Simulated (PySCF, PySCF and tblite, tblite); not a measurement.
# C₆H₉NS: a path driven as rotation about a bond, and NMR exchange, part 2 of 2

PySCF and tblite. Atoms count from 0.

### Step 8. Shieldings, saddle of leg 1: BHandHLYP/pcSseg-1

The job: settings as JSON, then the geometry in Å.

```
{"job": {"kind": "nmr", "xc": "BHandHLYP", "basis": "pcSseg-1", "pop": false}, "charge": 0, "multiplicity": 1}
C      1.871802    -0.763505    -0.584715
C      1.417335     0.491620     0.087834
S      2.449730     1.717867     0.444027
N      0.108373     0.575692     0.399698
C     -0.421727     1.775795     1.014383
C     -0.789090    -0.419177     0.073223
C     -1.460321    -1.493300     0.354975
C     -1.742201    -0.884591    -0.999094
H      1.665036    -1.629806     0.044196
H      1.347039    -0.899549    -1.530882
H      2.939590    -0.705776    -0.775035
H     -1.497307     1.672937     1.137213
H      0.049537     1.929914     1.987425
H     -0.197803     2.644085     0.390340
H     -1.707861    -2.293033     1.008214
H     -1.359719    -1.367064    -1.891257
H     -2.672413    -0.352109    -1.160544
```

Output:

```text
coarse grid: 14784 points
cycle   1  E = -686.5143680929  dE =  1.671e+00  |g| = 5.251e-01  |ddm| = 3.761e+00
cycle   2  E = -686.4462589800  dE =  6.811e-02  |g| = 7.857e-01  |ddm| = 1.510e+00
cycle   3  E = -686.5995938976  dE = -1.533e-01  |g| = 7.893e-02  |ddm| = 9.360e-01
cycle   4  E = -686.6009509015  dE = -1.357e-03  |g| = 4.506e-02  |ddm| = 1.293e-01
cycle   5  E = -686.6014216300  dE = -4.707e-04  |g| = 1.104e-02  |ddm| = 4.965e-02
cycle   6  E = -686.6014507549  dE = -2.912e-05  |g| = 3.788e-03  |ddm| = 1.396e-02
cycle   7  E = -686.6014544991  dE = -3.744e-06  |g| = 9.231e-04  |ddm| = 4.908e-03
final grid: 138336 points
cycle   8  E = -686.6429362717  dE = -2.134e-05  |g| = 3.389e-03  |ddm| = 1.666e-02
cycle   9  E = -686.6429360780  dE =  1.938e-07  |g| = 3.511e-03  |ddm| = 6.965e-03
cycle  10  E = -686.6429392030  dE = -3.125e-06  |g| = 7.885e-04  |ddm| = 4.476e-03
cycle  11  E = -686.6429393542  dE = -1.512e-07  |g| = 2.185e-04  |ddm| = 9.506e-04
cycle  12  E = -686.6429393650  dE = -1.085e-08  |g| = 8.011e-05  |ddm| = 2.843e-04
cycle  13  E = -686.6429393668  dE = -1.765e-09  |g| = 2.776e-05  |ddm| = 1.118e-04
cycle  14  E = -686.6429393670  dE = -2.274e-10  |g| = 8.665e-06  |ddm| = 4.488e-05
converged SCF energy = -686.6429393670

GIAO shielding tensors (ppm)
atom      isotropic    diamagn.    paramagn.     s11        s22        s33       span
  0 C      152.706     248.565     -95.859    127.007    146.729    184.381     57.374
  1 C      -33.877     253.966    -287.843   -199.713    -24.678    122.758    322.471
  2 S      107.086    1057.128    -950.042   -326.658     29.492    618.425    945.083
  3 N      117.705     333.963    -216.258    -19.390    156.518    215.987    235.377
  4 C      143.511     242.290     -98.779    123.310    134.906    172.316     49.006
  5 C       47.378     248.677    -201.299   -109.491    113.700    137.923    247.414
  6 C       78.227     259.758    -181.531    -54.959    106.301    183.338    238.298
  7 C      176.503     252.125     -75.622    139.851    154.661    234.997     95.146
  8 H       29.465      30.437      -0.973     24.792     29.913     33.688      8.896
  9 H       29.750      30.722      -0.972     25.006     30.311     33.933      8.927
 10 H       28.970      28.783       0.187     23.790     29.668     33.452      9.662
 11 H       29.202      29.535      -0.334     24.285     29.062     34.258      9.973
 12 H       28.030      28.688      -0.658     24.201     25.771     34.118      9.918
 13 H       28.160      28.910      -0.751     23.948     26.364     34.167     10.219
 14 H       25.284      33.173      -7.889     21.154     25.016     29.682      8.529
 15 H       30.429      31.681      -1.252     24.770     28.360     38.158     13.388
 16 H       30.421      31.324      -0.903     24.860     27.708     38.696     13.836
```

Run time: 24 s. Hardware: 1 thread of Arm Neoverse V2, shared host; peak memory 0.88 GiB.

In short: HOMO -7.02 eV, LUMO 0.28 eV; dipole 4.27 D.

### Step 9. Shieldings, end: BHandHLYP/pcSseg-1

The job: settings as JSON, then the geometry in Å.

```
{"job": {"kind": "nmr", "xc": "BHandHLYP", "basis": "pcSseg-1", "pop": false}, "charge": 0, "multiplicity": 1}
C      1.721409    -0.448387    -1.057634
C      1.333187     0.582011    -0.048526
S      2.404903     1.716251     0.466030
N      0.067948     0.561363     0.441061
C     -0.320069     1.549932     1.429475
C     -0.878054    -0.332012     0.065652
C     -2.104615    -0.769997     0.189210
C     -1.228983    -1.502088    -0.793906
H      1.606815    -1.451192    -0.648487
H      1.099776    -0.370936    -1.948533
H      2.760249    -0.295930    -1.336494
H     -1.357104     1.385272     1.707778
H      0.321056     1.465949     2.308558
H     -0.198327     2.553226     1.017943
H     -3.072312    -0.727852     0.618789
H     -0.850359    -2.488985    -0.545167
H     -1.384922    -1.362408    -1.859484
```

Output:

```text
coarse grid: 14784 points
cycle   1  E = -686.5210274738  dE =  1.707e+00  |g| = 5.453e-01  |ddm| = 3.764e+00
cycle   2  E = -686.4409842354  dE =  8.004e-02  |g| = 8.311e-01  |ddm| = 1.496e+00
cycle   3  E = -686.6105979140  dE = -1.696e-01  |g| = 7.291e-02  |ddm| = 9.390e-01
cycle   4  E = -686.6117835414  dE = -1.186e-03  |g| = 3.983e-02  |ddm| = 1.184e-01
cycle   5  E = -686.6121753459  dE = -3.918e-04  |g| = 9.213e-03  |ddm| = 4.553e-02
cycle   6  E = -686.6121942902  dE = -1.894e-05  |g| = 2.851e-03  |ddm| = 1.133e-02
cycle   7  E = -686.6121967904  dE = -2.500e-06  |g| = 7.710e-04  |ddm| = 4.211e-03
final grid: 138336 points
cycle   8  E = -686.6538039702  dE = -2.249e-05  |g| = 3.458e-03  |ddm| = 2.200e-02
cycle   9  E = -686.6538042736  dE = -3.035e-07  |g| = 3.283e-03  |ddm| = 6.789e-03
cycle  10  E = -686.6538070241  dE = -2.751e-06  |g| = 7.016e-04  |ddm| = 4.198e-03
cycle  11  E = -686.6538071419  dE = -1.177e-07  |g| = 2.082e-04  |ddm| = 9.464e-04
cycle  12  E = -686.6538071523  dE = -1.044e-08  |g| = 8.975e-05  |ddm| = 2.489e-04
cycle  13  E = -686.6538071544  dE = -2.075e-09  |g| = 1.760e-05  |ddm| = 1.146e-04
cycle  14  E = -686.6538071545  dE = -1.266e-10  |g| = 8.450e-06  |ddm| = 3.802e-05
converged SCF energy = -686.6538071545

GIAO shielding tensors (ppm)
atom      isotropic    diamagn.    paramagn.     s11        s22        s33       span
  0 C      152.906     248.341     -95.435    130.562    147.486    180.671     50.109
  1 C      -37.021     254.366    -291.387   -201.669    -26.215    116.821    318.490
  2 S        8.216    1057.210   -1048.994   -563.071     17.174    570.545   1133.615
  3 N       93.199     333.219    -240.020    -26.529    117.200    188.925    215.455
  4 C      142.069     242.753    -100.685    125.596    130.725    169.885     44.289
  5 C       54.826     253.389    -198.563    -84.084    108.347    140.216    224.300
  6 C      105.559     258.330    -152.770     -0.975    132.850    184.803    185.777
  7 C      168.034     249.196     -81.161    132.215    151.978    219.910     87.695
  8 H       28.863      30.847      -1.983     23.922     29.193     33.475      9.553
  9 H       28.835      30.813      -1.978     23.874     29.183     33.447      9.573
 10 H       28.782      29.024      -0.242     23.457     29.999     32.889      9.433
 11 H       28.618      30.042      -1.424     23.135     29.569     33.152     10.017
 12 H       28.082      28.999      -0.917     23.575     26.780     33.891     10.316
 13 H       28.056      28.989      -0.933     23.518     26.797     33.854     10.335
 14 H       25.940      33.246      -7.306     22.948     24.440     30.431      7.483
 15 H       29.855      30.678      -0.822     25.662     26.415     37.489     11.828
 16 H       29.862      30.662      -0.801     25.639     26.426     37.521     11.882
```

It took 24 s on 1 thread of Arm Neoverse V2, shared host; peak memory 0.88 GiB.

Key values: HOMO -7.18 eV, LUMO -0.39 eV; dipole 3.24 D.

### Step 10. Kinetics and line shapes

The job: settings as JSON, then the geometry in Å.

```
{"job": {"smiles": "CC(=S)N(C)C1=CC1", "charge": 0, "mult": 1, "motion": "rotation", "what": "enamine", "atoms": [5, 3], "drives": [{"terms": [["t", [6, 5, 3, 1], 0.25], ["t", [6, 5, 3, 4], 0.25], ["t", [7, 5, 3, 1], 0.25], ["t", [7, 5, 3, 4], 0.25]], "by": 180, "n": 12}], "flip": [5, 3], "study": "path", "level": {"kind": "nmr", "xc": "BHandHLYP", "basis": "pcSseg-1"}, "fields": [200, 360, 900], "first": 0, "seed": 965, "kind": "path"}, "charge": 0, "multiplicity": 1}
C      1.988365    -0.929141    -0.133080
C      1.460976     0.419324     0.223218
S      2.450591     1.656741     0.653655
N      0.114078     0.593015     0.179591
C     -0.449073     1.884205     0.517305
C     -0.731360    -0.401418    -0.169393
C     -1.008523    -1.622764    -0.545786
C     -2.183581    -0.698171    -0.355626
H      1.581673    -1.685414     0.538547
H      1.696950    -1.194644    -1.149423
H      3.071757    -0.924204    -0.057583
H     -1.531283     1.837076     0.425661
H     -0.172196     2.154456     1.538073
H     -0.050676     2.649197    -0.151785
H     -0.713496    -2.604820    -0.812962
H     -2.706284    -0.306645    -1.223257
H     -2.824913    -0.814763     0.512935
```

Output:

```text
stationary points (kcal/mol above the start)
  n  kind          group   xTB      DFT    lowest mode
  0  minimum      Cs       0.00     0.00      75.7
  1  saddle       C1       8.16     7.96    -109.0
  2  minimum      Cs       1.12     0.96      49.1

GFN2-xTB energies: T/K, barrier G, reaction G (kcal/mol), k forward, k back (1/s)
 150.00     7.51     1.01       70.7   2.09e+03
 200.00     7.52     0.99      5e+04   5.98e+05
 250.00     7.56     0.97   2.57e+06    1.8e+07
 298.15     7.61     0.95   3.28e+07   1.63e+08
 350.00     7.69     0.94   2.32e+08   8.91e+08
 400.00     7.77     0.92   9.45e+08   3.02e+09
 500.00     7.99     0.91   6.73e+09   1.68e+10

BHandHLYP/pcSseg-1 + D3(BJ) energies: T/K, barrier G, reaction G (kcal/mol), k forward, k back (1/s)
 150.00     7.31     0.85        139   2.44e+03
 200.00     7.32     0.83    8.3e+04   6.72e+05
 250.00     7.36     0.81   3.86e+06   1.98e+07
 298.15     7.41     0.80   4.61e+07   1.76e+08
 350.00     7.48     0.78    3.1e+08   9.52e+08
 400.00     7.57     0.77   1.22e+09   3.21e+09
 500.00     7.78     0.75   8.25e+09   1.76e+10
```

Barriers by level (kcal/mol; entropies in cal/(mol K)). Zero-point and thermal terms come from xTB in every row. ΔG‡ leaves symmetry out; the rate counts equivalent paths (a factor of 2); effective ΔG‡, where given, is the barrier that would give that rate by Eyring's equation alone:

| level | ΔE‡ | with zero-point | ΔH‡ | ΔS‡ | ΔG‡ (298 K) | ΔE of reaction | k at 298 K (1/s) | effective ΔG‡ |
| --- | --- | --- | --- | --- | --- | --- | --- | --- |
| GFN2-xTB | 8.16 | 7.58 | 7.37 | -0.8 | 7.61 | 1.12 | 3.3e+07 | 7.20 |
| BHandHLYP/pcSseg-1 + D3(BJ) | 7.96 | 7.38 | 7.16 | -0.8 | 7.41 | 0.96 | 4.6e+07 | 7.00 |

Sites that the driver pairs across this motion, and where their lines would merge (no couplings; faster rotations or exchange between molecules can average them sooner):

| nucleus | sites: shielding (ppm) | proton frequency (MHz) | spread (Hz) | coalescence (K) | lines at 298 K |
| --- | --- | --- | --- | --- | --- |
| ¹³C | C7: 175.6; C7 (end): 168.0 | 900 | 1702 | not given | – |
| ¹³C | C6: 99.2; C6 (end): 105.6 | 900 | 1428 | not given | – |
| ¹³C | C1: -40.5; C1 (end): -37.0 | 900 | 782 | not given | – |
| ¹³C | C0: 151.4; C0 (end): 152.9 | 900 | 352 | not given | – |
| ¹H | H15, H16: 30.23; H15, H16 (end): 29.86 | 900 | 331 | not given | – |
| ¹³C | C5: 56.2; C5 (end): 54.8 | 900 | 317 | not given | – |
| ¹H | H8, H9, H10: 29.03; H8, H9, H10 (end): 28.83 | 900 | 186 | not given | – |
| ¹³C | C4: 141.3; C4 (end): 142.1 | 900 | 181 | not given | – |

A dash: the driver gave no coalescence for this row (it judged the minor form too scarce).

Rows that set an atom against itself at the end compare its shielding in the two forms.

### Step 11. Summary of results

The summary covers parts 1 to 2.

| quantity | value |
| --- | --- |
| barrier (BHandHLYP/pcSseg-1 + D3(BJ)) | ΔE‡ 8.0, ΔG‡(298 K) 7.4 kcal/mol |
| barrier (GFN2-xTB) | ΔE‡ 8.2 kcal/mol |
| rate at 298 K | 4.6e+07 s⁻¹ |
| end of the path | 1.0 kcal/mol from the start |

**Reading.** The barrier is 8.0 kcal/mol at the DFT level (xTB: 8.2); with thermal terms and the count of paths the DFT value gives a rate of 4.6e+07 s⁻¹ at 298 K. An error of 1.4 kcal/mol changes that rate tenfold.
